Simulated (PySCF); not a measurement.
# [RhS2]-: structure of the quintet

The task is one start of a wider search on [RhS2]-: the quintet, built as linear. It is relaxed, tested by its Hessian and followed downhill if it is a saddle.

Program: PySCF 2.14.0. Level of theory: PBE0, basis Rh def2-SVPD with ECP28, S def2-SVPD, scalar-relativistic core potentials, no spin–orbit coupling, density fitting. These are calculated values, not measurements.

## Step 1: Where the work starts

3 atoms, charge -1, spin multiplicity 5.

Bond lengths: Rh1–S2 2.040 Å, Rh1–S3 2.040 Å. Angles: S2–Rh1–S3 180.0°.

Z-matrix (Å, degrees; charge -1 multiplicity 5):
```
Rh
S  1 2.0400
S  1 2.0400 2 180.00
```

## Step 2: Linear start, quintet: relaxation

One driver script runs all steps and calls PySCF; scf.py shows how it sets up the SCF of each step. The optimiser is the driver's own. Before each start the driver seeks the lowest SCF state from one or more starting densities and follows internal instabilities, so scf.py alone need not reach the same state.

The program finds D∞h symmetry in the start, which this walk keeps. Threshold on the gradient: 0.0003 Eh/bohr, with a further test on the energy change.

scf.py reads:

```python
from pyscf import gto, scf, dft
mol = gto.M(atom='''
Rh     0.000000     0.000000     0.000000
S      0.000000     0.000000     2.040000
S      0.000000     0.000000    -2.040000''',
    basis={'Rh': 'def2-SVPD', 'S': 'def2-SVPD'},
    ecp={'Rh': 'def2-SVPD'},
    charge=-1, spin=4)
mf = dft.UKS(mol, xc='PBE0')
mf.grids.atom_grid = (50, 194)
aux = {'Rh': 'def2-universal-JKFIT', 'S': 'def2-universal-JKFIT'}
mf = mf.density_fit(auxbasis=aux)
mf.kernel()
```

The optimiser's trace:

| step | energy (Eh) | change (kJ/mol) | largest symmetric gradient (Eh/bohr) |
| --- | --- | --- | --- |
| 0 | -906.436260 | 0.00 | 0.09098 |
| 1 | -906.461591 | -66.50 | 0.01247 |
| 2 | -906.462271 | -68.29 | 0.00403 |
| 3 | -906.462355 | -68.51 | 0.00030 |
| 4 | -906.462355 | -68.51 | 0.00001 |

The walk took 17 s on 4 threads, shared host.

After 4 steps and 68.5 kJ/mol it ends at D∞h: Rh–S 2.214 Å (×2); S–Rh–S 180.0°.

## Step 3: Is it a minimum? Harmonic modes

On the finer grid the gradient is checked again; gradients at displacements of ±0.01 bohr then give force constants and infrared intensities.

Edit scf.py of step 2 so:

```diff
@@ -3,3 +3,3 @@
-Rh     0.000000     0.000000     0.000000
-S      0.000000     0.000000     2.040000
-S      0.000000     0.000000    -2.040000''',
+Rh    -0.000000    -0.000000     0.000000
+S      0.000000     0.000000     2.214294
+S     -0.000000     0.000000    -2.214294''',
@@ -10 +10 @@
-mf.grids.atom_grid = (50, 194)
+mf.grids.atom_grid = (75, 302)
```

This SCF starts from the last density.

Log of the central SCF (cycles and frontier levels):

```text
init E= -906.462384445937
[... the frontier-level lines of each cycle are left out ...]
cycle= 1 E= -906.462384427361  delta_E= 1.86e-08  |g|= 0.000163  |ddm|= 0.000259
cycle= 2 E= -906.462384164688  delta_E= 2.63e-07  |g|= 0.000607  |ddm|= 0.000971
cycle= 3 E= -906.4623844469  delta_E= -2.82e-07  |g|= 2.9e-05  |ddm|= 0.000775
cycle= 4 E= -906.462384447392  delta_E= -4.91e-10  |g|= 2.91e-07  |ddm|= 3.13e-05
cycle= 5 E= -906.462384447391  delta_E= 2.27e-13  |g|= 4.31e-08  |ddm|= 2.11e-06
Extra cycle  E= -906.462384447393  delta_E= -1.14e-12  |g|= 3.67e-08  |ddm|= 1.47e-07
converged SCF energy = -906.462384447393  <S^2> = 6.0161868  2S+1 = 5.0064705
```

The whole step took 37 s.

Geometry: D∞h; Rh–S 2.214 Å (×2); S–Rh–S 180.0°.

Harmonic modes (main isotopes):

```json
{"symmetry": "πu", "ω (cm⁻¹)": "77i", "IR (km/mol)": "67.5"}
{"symmetry": "σg+", "ω (cm⁻¹)": "386", "IR (km/mol)": "0.0"}
{"symmetry": "σu+", "ω (cm⁻¹)": "435", "IR (km/mol)": "130"}
```

With 2 modes imaginary (up to 77i cm⁻¹) this point is a saddle.

Properties at this point:

- Dipole moment about the centre of mass: 0.00 D
- Highest occupied level: -1.77 eV
- Lowest empty level: 0.37 eV
- Rotational constants: 0.05377 cm⁻¹
- Zero-point energy (real modes): 4.9 kJ/mol
- Principal polarisabilities: 81.9, 81.9, 247.9 bohr³
- Principal traceless quadrupole moments about the centre of mass: -31.25, 15.63, 15.63 D Å
- Spin squared ⟨S²⟩: 6.016

Charges (e) and bond orders:

```tsv
atom	Mulliken	Löwdin	polar tensor	spin (Mulliken)	Mayer order to Rh1
Rh1	0.45	-0.29	0.93	2.57	–
S2,3	-0.73	-0.36	-0.96	0.72	1.12
```

Mulliken populations on Rh1 (outside its core potential): s 2.68, p 6.17, d 7.69, f 0.00.

## Step 4: Downhill along the imaginary mode

The atoms are moved a little along the softest imaginary mode and relaxed again.

The program finds C2v symmetry in the start, which this walk keeps.

Edit scf.py of step 3 so:

```diff
@@ -3,3 +3,3 @@
-Rh    -0.000000    -0.000000     0.000000
-S      0.000000     0.000000     2.214294
-S     -0.000000     0.000000    -2.214294''',
+Rh    -0.155347    -0.000000    -0.000000
+S      0.250000     0.000000     2.214294
+S      0.250000     0.000000    -2.214294''',
@@ -10 +10 @@
-mf.grids.atom_grid = (75, 302)
+mf.grids.atom_grid = (50, 194)
```

The optimiser's trace:

| step | energy (Eh) | change (kJ/mol) | largest symmetric gradient (Eh/bohr) |
| --- | --- | --- | --- |
| 0 | -906.462963 | 0.00 | 0.01462 |
| 1 | -906.464423 | -3.83 | 0.00442 |
| 2 | -906.464990 | -5.32 | 0.00452 |
| 3 | -906.465915 | -7.75 | 0.00410 |
| 4 | -906.466162 | -8.40 | 0.00140 |
| 5 | -906.466181 | -8.45 | 0.00036 |
| 6 | -906.466183 | -8.45 | 0.00009 |

The walk took 26 s.

Positions (Å) and forces (eV/Å) along the way:

```
step 0
Rh  -0.155   0.000   0.000   0.139   0.000   0.000
S    0.250   0.000   2.214  -0.070   0.000  -0.752
S    0.250   0.000  -2.214  -0.070   0.000   0.752
step 1
Rh  -0.168   0.000   0.000  -0.098   0.000   0.000
S    0.256   0.000   2.174   0.049   0.000  -0.227
S    0.256   0.000  -2.174   0.049   0.000   0.227
step 3
Rh  -0.312   0.000   0.000  -0.211   0.000   0.000
S    0.328   0.000   2.087   0.105   0.000   0.129
S    0.328   0.000  -2.087   0.105   0.000  -0.129
step 6
Rh  -0.379   0.000   0.000  -0.004   0.000  -0.001
S    0.362   0.000   2.057   0.002   0.000   0.005
S    0.362   0.000  -2.057   0.002   0.000  -0.004
```

After 6 steps and 8.5 kJ/mol it ends at C2v: Rh–S 2.186 Å (×2); S–Rh–S 140.4°.

## Step 5: Vibrations and properties at this point

The same treatment as at the point before.

Edit scf.py of step 4 so:

```diff
@@ -3,3 +3,3 @@
-Rh    -0.155347    -0.000000    -0.000000
-S      0.250000     0.000000     2.214294
-S      0.250000     0.000000    -2.214294''',
+Rh    -0.278367    -0.000000     0.000000
+S      0.454081     0.000000     2.061492
+S      0.454081     0.000000    -2.061492''',
@@ -10 +10 @@
-mf.grids.atom_grid = (50, 194)
+mf.grids.atom_grid = (75, 302)
```

Log of the central SCF (cycles and frontier levels):

```text
init E= -906.466151067582
[... the frontier-level lines of each cycle are left out ...]
cycle= 1 E= -906.466151065493  delta_E= 2.09e-09  |g|= 6.48e-05  |ddm|= 8.88e-05
cycle= 2 E= -906.466151031173  delta_E= 3.43e-08  |g|= 0.000259  |ddm|= 0.000319
cycle= 3 E= -906.466151067536  delta_E= -3.64e-08  |g|= 2.4e-05  |ddm|= 0.000253
cycle= 4 E= -906.466151067925  delta_E= -3.89e-10  |g|= 2.58e-06  |ddm|= 2.9e-05
cycle= 5 E= -906.466151067956  delta_E= -3.12e-11  |g|= 1.63e-06  |ddm|= 1.83e-05
Extra cycle  E= -906.466151067963  delta_E= -7.28e-12  |g|= 2.66e-06  |ddm|= 9.18e-06
converged SCF energy = -906.466151067963  <S^2> = 6.0227519  2S+1 = 5.0090925
```

The whole step took 55 s.

Geometry: C2v; Rh–S 2.188 Å (×2); S–Rh–S 140.9°.

Modes, for the most abundant isotopes:

```tsv
symmetry	ω (cm⁻¹)	IR (km/mol)	μ (u)
a1	83	5.1	40.32
a1	409	5.7	33.91
b2	428	93.4	42.35
```

No imaginary mode, so this is a minimum.

Properties at this point:

```yaml
Dipole_moment_about_the_centre_of_mass: 3.02 D
Highest_occupied_level: -1.43 eV
Lowest_empty_level: 0.74 eV
Rotational_constants: 0.7968, 0.06203, 0.05755 cm⁻¹
Zero-point_energy: 5.5 kJ/mol
Principal_polarisabilities: 79.9, 80.2, 216.2 bohr³
Principal_traceless_quadrupole_moments_about_the_centre_of_mass: -24.50, 12.06, 12.44 D Å
Entropy_at_298.15_K_and_1_bar_electronic_part_spin_only: 311.9 J/(mol K)
Heat_capacity_Cp_at_298.15_K: 53.4 J/(mol K)
Enthalpy_at_298.15_K_above_0_K: 13.46 kJ/mol
Rotational_symmetry_number: 2
Spin_squared_⟨S²⟩: 6.023
```

Charges (e) and bond orders:

```
atom  Mulliken  Löwdin  polar tensor  spin (Mulliken)  Mayer order to Rh1
 Rh1      0.40   -0.41          0.52             2.24                   –
S2,3     -0.70   -0.30         -0.76             0.88                1.40
```

Mulliken populations on Rh1 (outside its core potential): s 2.61, p 6.21, d 7.78, f 0.00.

## Step 6: All stationary points

| spin | group | bonds | imaginary modes (cm⁻¹) | ΔE (kJ/mol) | with zero-point energy |
| --- | --- | --- | --- | --- | --- |
| quintet | C2v | Rh–S 2.188 Å (×2) | none | 0.0 | 0.0 |
| quintet | D∞h | Rh–S 2.214 Å (×2) | 77i, 77i | 9.9 | – |

## Step 7: Summary of results

```
                                          quantity                             value
                                           minimum                      quintet, C2v
                                          geometry  Rh–S 2.188 Å (×2); S–Rh–S 140.9°
                                wavenumbers (cm⁻¹)       83 (a1), 409 (a1), 428 (b2)
                    dipole moment (centre of mass)                            3.02 D
highest occupied, lowest empty level (either spin)                    -1.43, 0.74 eV
                        polar-tensor charge of Rh1                           +0.52 e
                                 zero-point energy                        5.5 kJ/mol
                               entropy at 298.15 K                   311.9 J/(mol K)
                                              ⟨S²⟩                             6.023
```

What this shows: From D∞h at the start the molecule goes to a C2v minimum, after a first stop at a second-order saddle point 9.9 kJ/mol higher, from which it was pushed off along an imaginary mode. The strongest infrared band lies at 428 cm⁻¹ (b2, stretch). Most of the spin sits on Rh1 (Mulliken spin 2.24, against 4 for the whole molecule). Other starts or spin states, not run here, may lie lower. The soft modes, below some 90 cm⁻¹, carry numerical noise of tens of cm⁻¹, and the entropy with them. Open d and f shells are described by one determinant, and the ground state may have another occupation or spin.

The search up to here took 2.7 min on 4 threads, shared host.
